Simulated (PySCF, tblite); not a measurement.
**C4H11GaOSi: geometry, infrared bands and NMR shifts**

What infrared bands and NMR shifts should C4H11GaOSi (`[SiH3]OC[C]1([GaH2])CC1`) show?

Programs: tblite 0.8.0 and PySCF 2.14.0, with density-fitted response routines of our own. Each step states its level of theory. These are calculated values for one molecule in the gas phase, unless marked as measured. Atoms count from 0, in the outputs and in this text.

## 1. Starting geometry

18 atoms, charge 0, multiplicity 1; geometry from: force field or distance geometry start.

Bonds of the start (Å): Si0–O1 1.72, O1–C2 1.41, C2–C3 1.50, C3–Ga4 2.03, C3–C5 1.52, C5–C6 1.52, C6–C3 1.52, Si0–H7 1.48, Si0–H8 1.45, Si0–H9 1.47, C2–H10 1.12, C2–H11 1.11, Ga4–H12 1.63, Ga4–H13 1.68, C5–H14 1.12, C5–H15 1.09, C6–H16 1.10, C6–H17 1.10.

## 2. Optimising the geometry with GFN2-xTB

The job: settings as JSON, then the geometry in Å.

```
{"job": {"kind": "relax", "xc": "GFN2-xTB", "basis": "xTB"}, "charge": 0, "multiplicity": 1}
Si    -2.635700     1.258400    -0.152500
O     -0.930200     1.111000    -0.285100
C     -0.594800    -0.130700     0.300200
C      0.876700    -0.397800     0.252000
Ga     1.750700     1.092300     1.320200
C      1.386800    -1.833200     0.245200
C      1.376600    -1.025400    -1.040300
H     -3.200400     0.201900    -1.022400
H     -2.997700     1.095900     1.246800
H     -3.126200     2.523600    -0.730200
H     -0.989600    -0.138300     1.353200
H     -1.136700    -0.935400    -0.244200
H      3.080200     1.275800     0.389100
H      1.079700     2.491700     0.673300
H      2.445500    -1.992100     0.579900
H      0.660700    -2.650000     0.280500
H      0.639100    -1.387200    -1.773900
H      2.306500    -0.554100    -1.403500
```

On the command line:

```console
> OMP_NUM_THREADS=1 python probes_run.py task.json out
```

The driver reads the jobs from task.json and runs them one after another.

The program printed:

```text
step      E/eV     max force
  0    -573.98692    2.773
  1    -574.29727    2.549
  2    -574.78279    2.055
  3    -575.01389    1.406
  4    -575.42782    0.874
  5    -575.59980    0.801
  6    -575.65669    0.584
  7    -575.72037    0.366
  8    -575.74054    0.356
  9    -575.76543    0.337
 10    -575.78402    0.303
 11    -575.80334    0.374
 12    -575.82586    0.358
 13    -575.85463    0.424
 14    -575.88102    0.371
 15    -575.89957    0.374
 16    -575.91356    0.365
 17    -575.92550    0.256
 18    -575.93611    0.227
 19    -575.94638    0.236
 20    -575.95612    0.241
 21    -575.96568    0.293
 22    -575.97592    0.340
 23    -575.98719    0.292
 24    -575.99917    0.240
 25    -576.01215    0.280
 26    -576.02613    0.277
 27    -576.03932    0.248
 28    -576.05032    0.255
 29    -576.06046    0.254
 30    -576.07130    0.217
 31    -576.08210    0.227
 32    -576.09124    0.196
 33    -576.09855    0.239
 34    -576.10543    0.224
 35    -576.11213    0.279
 36    -576.11897    0.223
 37    -576.12466    0.129
 38    -576.12759    0.138
 39    -576.13145    0.152
 40    -576.13704    0.215
 41    -576.14320    0.234
 42    -576.14829    0.167
 43    -576.15224    0.161
 44    -576.15614    0.148
 45    -576.16090    0.211
 46    -576.16708    0.212
 47    -576.17467    0.229
 48    -576.18278    0.255
 49    -576.19015    0.292
 50    -576.19920    0.250
 51    -576.20771    0.218
 52    -576.21595    0.202
 53    -576.22350    0.231
 54    -576.23454    0.261
 55    -576.24346    0.274
 56    -576.25583    0.299
 57    -576.26330    0.261
 58    -576.27174    0.252
 59    -576.27739    0.200
 60    -576.28351    0.180
 61    -576.28721    0.169
 62    -576.29339    0.198
 63    -576.29805    0.162
 64    -576.30194    0.118
 65    -576.30462    0.112
 66    -576.30720    0.136
 67    -576.31005    0.169
 68    -576.31271    0.133
 69    -576.31501    0.095
 70    -576.31722    0.108
 71    -576.31982    0.130
 72    -576.32251    0.123
 73    -576.32454    0.086
 74    -576.32567    0.082
 75    -576.32662    0.066
 76    -576.32771    0.069
 77    -576.32890    0.070
 78    -576.32978    0.056
 79    -576.33034    0.060
 80    -576.33083    0.055
 81    -576.33137    0.059
 82    -576.33185    0.042
 83    -576.33217    0.045
 84    -576.33246    0.046
 85    -576.33286    0.044
 86    -576.33340    0.060
 87    -576.33395    0.056
 88    -576.33433    0.035
 89    -576.33464    0.048
 90    -576.33502    0.062
 91    -576.33557    0.064
 92    -576.33621    0.054
 93    -576.33669    0.040
 94    -576.33692    0.029
 95    -576.33703    0.020
 96    -576.33714    0.020
 97    -576.33726    0.029
 98    -576.33739    0.031
 99    -576.33752    0.028
100    -576.33765    0.029
101    -576.33780    0.031
102    -576.33799    0.038
103    -576.33821    0.036
104    -576.33842    0.030
105    -576.33859    0.032
106    -576.33875    0.035
107    -576.33897    0.045
108    -576.33926    0.052
109    -576.33953    0.039
110    -576.33968    0.023
111    -576.33977    0.025
112    -576.33987    0.028
113    -576.34003    0.030
114    -576.34024    0.034
115    -576.34040    0.025
116    -576.34047    0.018
117    -576.34051    0.017
118    -576.34055    0.014
119    -576.34065    0.017
120    -576.34075    0.023
121    -576.34087    0.029
122    -576.34099    0.030
123    -576.34112    0.023
124    -576.34126    0.026
125    -576.34138    0.023
126    -576.34145    0.018
127    -576.34150    0.015
128    -576.34155    0.017
129    -576.34162    0.023
130    -576.34172    0.029
131    -576.34184    0.027
132    -576.34195    0.022
133    -576.34203    0.021
134    -576.34210    0.019
135    -576.34215    0.016
136    -576.34219    0.014
137    -576.34225    0.015
138    -576.34232    0.017
139    -576.34239    0.026
140    -576.34246    0.030
141    -576.34254    0.023
142    -576.34262    0.021
143    -576.34271    0.022
144    -576.34278    0.023
145    -576.34285    0.016
146    -576.34292    0.019
147    -576.34298    0.021
148    -576.34303    0.019
149    -576.34308    0.021
150    -576.34313    0.017
151    -576.34317    0.012
152    -576.34320    0.013
153    -576.34324    0.015
154    -576.34328    0.019
155    -576.34337    0.025
156    -576.34350    0.025
157    -576.34367    0.031
158    -576.34383    0.034
159    -576.34392    0.028
160    -576.34401    0.021
161    -576.34407    0.018
162    -576.34412    0.013
163    -576.34413    0.008
```

Relaxation path: (not every step is listed)

| step | energy from step 0 (eV) | largest force (eV/Å) |
| --- | --- | --- |
| 0 | 0.0000 | 2.7730 |
| 1 | -0.3103 | 2.5489 |
| 2 | -0.7959 | 2.0546 |
| 3 | -1.0270 | 1.4064 |
| 4 | -1.4409 | 0.8738 |
| 5 | -1.6129 | 0.8008 |
| 6 | -1.6698 | 0.5836 |
| 7 | -1.7334 | 0.3656 |
| 8 | -1.7536 | 0.3559 |
| 23 | -2.0003 | 0.2923 |
| 38 | -2.1407 | 0.1377 |
| 53 | -2.2366 | 0.2307 |
| 68 | -2.3258 | 0.1332 |
| 83 | -2.3452 | 0.0446 |
| 98 | -2.3505 | 0.0310 |
| 113 | -2.3531 | 0.0298 |
| 128 | -2.3546 | 0.0171 |
| 143 | -2.3558 | 0.0224 |
| 158 | -2.3569 | 0.0341 |
| 159 | -2.3570 | 0.0276 |
| 160 | -2.3571 | 0.0210 |
| 161 | -2.3571 | 0.0181 |
| 162 | -2.3572 | 0.0129 |
| 163 | -2.3572 | 0.0077 |

Close pairs (by a distance rule), those that changed most:

| bond | before (Å) | after (Å) | change (Å) |
| --- | --- | --- | --- |
| O1–Ga4 | 3.125 | 2.197 | -0.927 |
| Ga4–H13 | 1.681 | 1.568 | -0.114 |
| Ga4–H12 | 1.633 | 1.567 | -0.067 |
| Si0–O1 | 1.717 | 1.652 | -0.065 |
| C5–H14 | 1.122 | 1.082 | -0.040 |
| C2–H10 | 1.125 | 1.096 | -0.028 |
| C5–C6 | 1.518 | 1.494 | -0.024 |
| C2–C3 | 1.496 | 1.520 | +0.023 |

The final coordinates are the input of the step that follows.

## 3. Harmonic vibrations with GFN2-xTB

The job: settings as JSON, then the geometry in Å.

```
{"job": {"kind": "ir", "xc": "GFN2-xTB", "basis": "xTB"}, "charge": 0, "multiplicity": 1}
Si    -2.450789     1.552224    -0.073142
O     -0.914264     0.976193     0.121156
C     -0.637926    -0.432594     0.159084
C      0.877114    -0.529459     0.087557
Ga     1.217134     1.449474     0.369612
C      1.535457    -1.821990     0.486965
C      1.486650    -1.435655    -0.955252
H     -2.944020     1.046950    -1.356850
H     -3.261707     1.025081     1.027750
H     -2.203022     2.982821    -0.029258
H     -1.032765    -0.837331     1.098502
H     -1.151021    -0.925479    -0.675169
H      1.593579     2.375978    -0.836322
H      1.260019     2.113160     1.789386
H      2.486542    -1.784124     1.001419
H      0.897239    -2.632910     0.813531
H      0.826611    -1.993496    -1.606600
H      2.406411    -1.122525    -1.434026
```

The program printed:

```text
mode    cm-1     km/mol
  1      28.0      0.10
  2      79.9      0.99
  3     111.8      0.91
  4     120.4      0.24
  5     168.3      3.10
  6     184.7      5.42
  7     262.7     18.68
  8     268.1      8.54
  9     319.1      3.80
 10     364.3     14.46
 11     417.0    102.23
 12     435.6     81.82
 13     471.1    221.60
 14     601.6     44.16
 15     607.9     36.47
 16     702.4    365.98
 17     726.5    207.66
 18     776.8    292.66
 19     787.0    373.19
 20     806.5     37.35
 21     810.1     65.15
 22     867.5     12.07
 23     904.7     12.67
 24     916.3      2.87
 25    1014.0    123.64
 26    1031.9     51.21
 27    1039.7      5.21
 28    1062.6      0.45
 29    1073.9      3.64
 30    1146.2      0.22
 31    1152.2      6.40
 32    1194.6      7.39
 33    1294.8     17.50
 34    1356.1      5.22
 35    1438.3      0.05
 36    1472.4      0.52
 37    1481.2      0.38
 38    1604.1    248.07
 39    1641.4    736.41
 40    2239.9    324.05
 41    2254.6    122.13
 42    2359.4    200.62
 43    2887.9     52.05
 44    2908.6     46.58
 45    3039.4     15.80
 46    3049.6     17.56
 47    3051.9     37.49
 48    3066.1     71.43
```

Which atoms move in the most intense modes:

| cm⁻¹ | km/mol | atoms |
| --- | --- | --- |
| 471 | 221.6 | H13 41 %, H12 34 % |
| 702 | 366.0 | H12 48 %, H13 48 % |
| 726 | 207.7 | H9 60 %, H8 17 %, H7 17 % |
| 777 | 292.7 | H7 39 %, H8 38 %, H9 15 % |
| 787 | 373.2 | O1 36 %, Si0 26 %, C2 11 % |
| 1604 | 248.1 | H13 55 %, H12 44 % |
| 1641 | 736.4 | H12 55 %, H13 43 % |
| 2240 | 324.1 | H8 57 %, H7 39 % |

## 4. Nuclear shieldings: PBE0/pcSseg-1

Settings changed since step 3:

```diff
@@ -1,2 +1,2 @@
-{"job": {"kind": "ir", "xc": "GFN2-xTB", "basis": "xTB"}, "charge": 0, "multiplicity": 1}
+{"job": {"kind": "nmr", "xc": "PBE0", "basis": "pcSseg-1"}, "charge": 0, "multiplicity": 1}
 Si    -2.450789     1.552224    -0.073142
```

Method: GIAO PBE0/pcSseg-1 NMR shielding, non-relativistic, gas phase.

The program printed:

```text
coarse grid: 66920 points
cycle   1  E = -2447.5548493380  dE =  2.591e-01  |g| = 1.117e+00  |ddm| = 3.902e+00
cycle   2  E = -2447.4113009720  dE =  1.435e-01  |g| = 1.442e+00  |ddm| = 1.412e+00
cycle   3  E = -2447.6837964487  dE = -2.725e-01  |g| = 1.858e-01  |ddm| = 9.749e-01
cycle   4  E = -2447.6892535776  dE = -5.457e-03  |g| = 7.650e-02  |ddm| = 1.644e-01
cycle   5  E = -2447.6900425750  dE = -7.890e-04  |g| = 8.851e-03  |ddm| = 5.472e-02
cycle   6  E = -2447.6900570543  dE = -1.448e-05  |g| = 2.722e-03  |ddm| = 1.136e-02
cycle   7  E = -2447.6900585406  dE = -1.486e-06  |g| = 1.057e-03  |ddm| = 3.391e-03
final grid: 140352 points
cycle   8  E = -2447.6901106416  dE =  2.250e-07  |g| = 1.513e-03  |ddm| = 3.193e-03
cycle   9  E = -2447.6901099494  dE =  6.922e-07  |g| = 2.262e-03  |ddm| = 3.573e-03
cycle  10  E = -2447.6901112048  dE = -1.255e-06  |g| = 7.024e-05  |ddm| = 2.130e-03
cycle  11  E = -2447.6901112057  dE = -8.467e-10  |g| = 2.100e-05  |ddm| = 7.230e-05
converged SCF energy = -2447.6901112057

GIAO shielding tensors (ppm)
atom      isotropic    diamagn.    paramagn.     s11        s22        s33       span
  0 Si     373.743     880.212    -506.469    328.089    336.516    456.624    128.535
  1 O      317.183     404.130     -86.947    279.103    332.770    339.676     60.573
  2 C       99.524     246.889    -147.365     53.921     95.753    148.900     94.979
  3 C      169.959     254.233     -84.274    129.715    151.114    229.047     99.333
  4 Ga    1335.518    2636.797   -1301.279   1268.918   1326.165   1411.472    142.554
  5 C      177.496     252.227     -74.732    149.875    175.012    207.600     57.726
  6 C      170.096     251.171     -81.075    134.045    171.226    205.017     70.972
  7 H       26.885      29.447      -2.562     23.186     25.468     32.003      8.816
  8 H       26.925      29.079      -2.155     23.346     25.173     32.255      8.908
  9 H       26.990      29.304      -2.314     23.027     25.675     32.268      9.241
 10 H       27.045      32.327      -5.282     21.498     29.191     30.447      8.949
 11 H       27.972      32.943      -4.972     22.506     29.959     31.450      8.944
 12 H       25.874      29.031      -3.158     20.253     21.626     35.742     15.489
 13 H       25.812      28.770      -2.959     20.025     21.807     35.603     15.578
 14 H       30.918      30.765       0.153     25.039     27.070     40.646     15.608
 15 H       31.395      31.443      -0.048     26.035     28.325     39.824     13.789
 16 H       31.277      31.642      -0.365     26.295     28.257     39.279     12.984
 17 H       30.752      30.950      -0.199     25.085     27.072     40.098     15.013
```

Run time: 42 s. Hardware: 1 thread of Arm Neoverse V1, shared host; peak memory 0.86 GiB.

The references, computed at this level on geometries of the same kind, shield at (ppm): 1H TMS 31.72, 13C TMS 186.9, 29Si TMS 349.2, 17O H2O 336.1. Their shielding less the atom's gives the shift. The references are single molecules in the gas phase, so shifts against H2O, NH3, PH3, H3PO4 or CFCl3 are not on the usual liquid scales and can be off by tens of ppm. Atoms listed in one row are averaged.

| atoms | environment | σ (ppm) | δ (ppm) |
| --- | --- | --- | --- |
| C2 | sp3 CH2 bonded to O | 99.5 | 87.4 |
| C3 | three-membered-ring carbon | 170.0 | 17.0 |
| C5, C6 | three-membered-ring carbon | 173.8 | 13.1 |
| H12, H13 |  | 25.84 | 5.87 |
| H7, H8, H9 | hydrogen on a silicon bonded to O | 26.93 | 4.78 |
| H10, H11 | hydrogen on an sp3 CH2 bonded to O | 27.51 | 4.21 |
| H14, H17 | hydrogen on a three-membered-ring carbon | 30.83 | 0.88 |
| H15, H16 | hydrogen on a three-membered-ring carbon | 31.34 | 0.38 |
| Si0 | silicon bonded to O, 3 H | 373.7 | -24.6 |
| O1 |  | 317.2 | 18.9 |
| Ga4 |  | 1336 | – |

Charges from the same density, by scheme (e):

| atoms | Mulliken | IAO | Hirshfeld | ESP fit |
| --- | --- | --- | --- | --- |
| Si0 | 0.72 | 0.86 | 0.41 | 0.58 |
| O1 | -0.76 | -0.59 | -0.17 | -0.35 |
| C2 | 0.23 | -0.05 | 0.01 | -0.13 |
| C3 | -0.77 | -0.27 | -0.12 | -0.18 |
| Ga4 | 0.73 | 0.48 | 0.34 | 0.73 |
| C5, C6 | -0.15 | -0.28 | -0.10 | -0.30 |

Mayer bond orders: Si0–O1 0.83, O1–C2 0.79, C2–C3 1.00, C3–Ga4 0.61, C3–C5 0.96, C5–C6 0.97, C6–C3 0.94.

Ring of atoms C3, C5, C6: NICS(0) -43.7, NICS(1) -8.7, NICS(1)zz -21.2 ppm (means of both faces).

In rings of three or four atoms NICS is ruled by the nearby σ bonds, so it says little on aromaticity.

## 5. Summary of results

| quantity | value |
| --- | --- |
| strongest single infrared mode (GFN2-xTB) | 1641 cm⁻¹, 736 km/mol |
| zero-point energy (GFN2-xTB) | 79.5 kcal/mol |
| 13C shifts against TMS (PBE0/pcSseg-1, means over atoms taken as alike) | 87.4, 17.0, 13.1 ppm |
| 1H shifts against TMS (PBE0/pcSseg-1, means over atoms taken as alike) | 5.87, 4.78, 4.21, 0.88, 0.38 ppm |
| 29Si shifts against TMS (PBE0/pcSseg-1) | -24.6 ppm |
| 17O shifts against H2O (PBE0/pcSseg-1) | 18.9 ppm |
| shieldings of Ga (PBE0/pcSseg-1) | Ga4 1335.5 ppm |

In words: Relaxing lowered the energy by 2.357 eV in 163 steps; the close pair that moved most is O1–Ga4, from 3.125 to 2.197 Å. All 48 modes are real, so the xTB geometry is a minimum. The strongest single mode, at 1641 cm⁻¹, moves mainly H12 and H13. GFN2-xTB is a fitted tight-binding method: band positions and strengths are rough. Its intensities can rank the bands wrongly. At PBE0/pcSseg-1: Shielding is most anisotropic at Ga4 (span 143 ppm, paramagnetic term -1301 ppm). Spin-orbit coupling is left out, which matters for shieldings and couplings at and beside the heavy atoms.
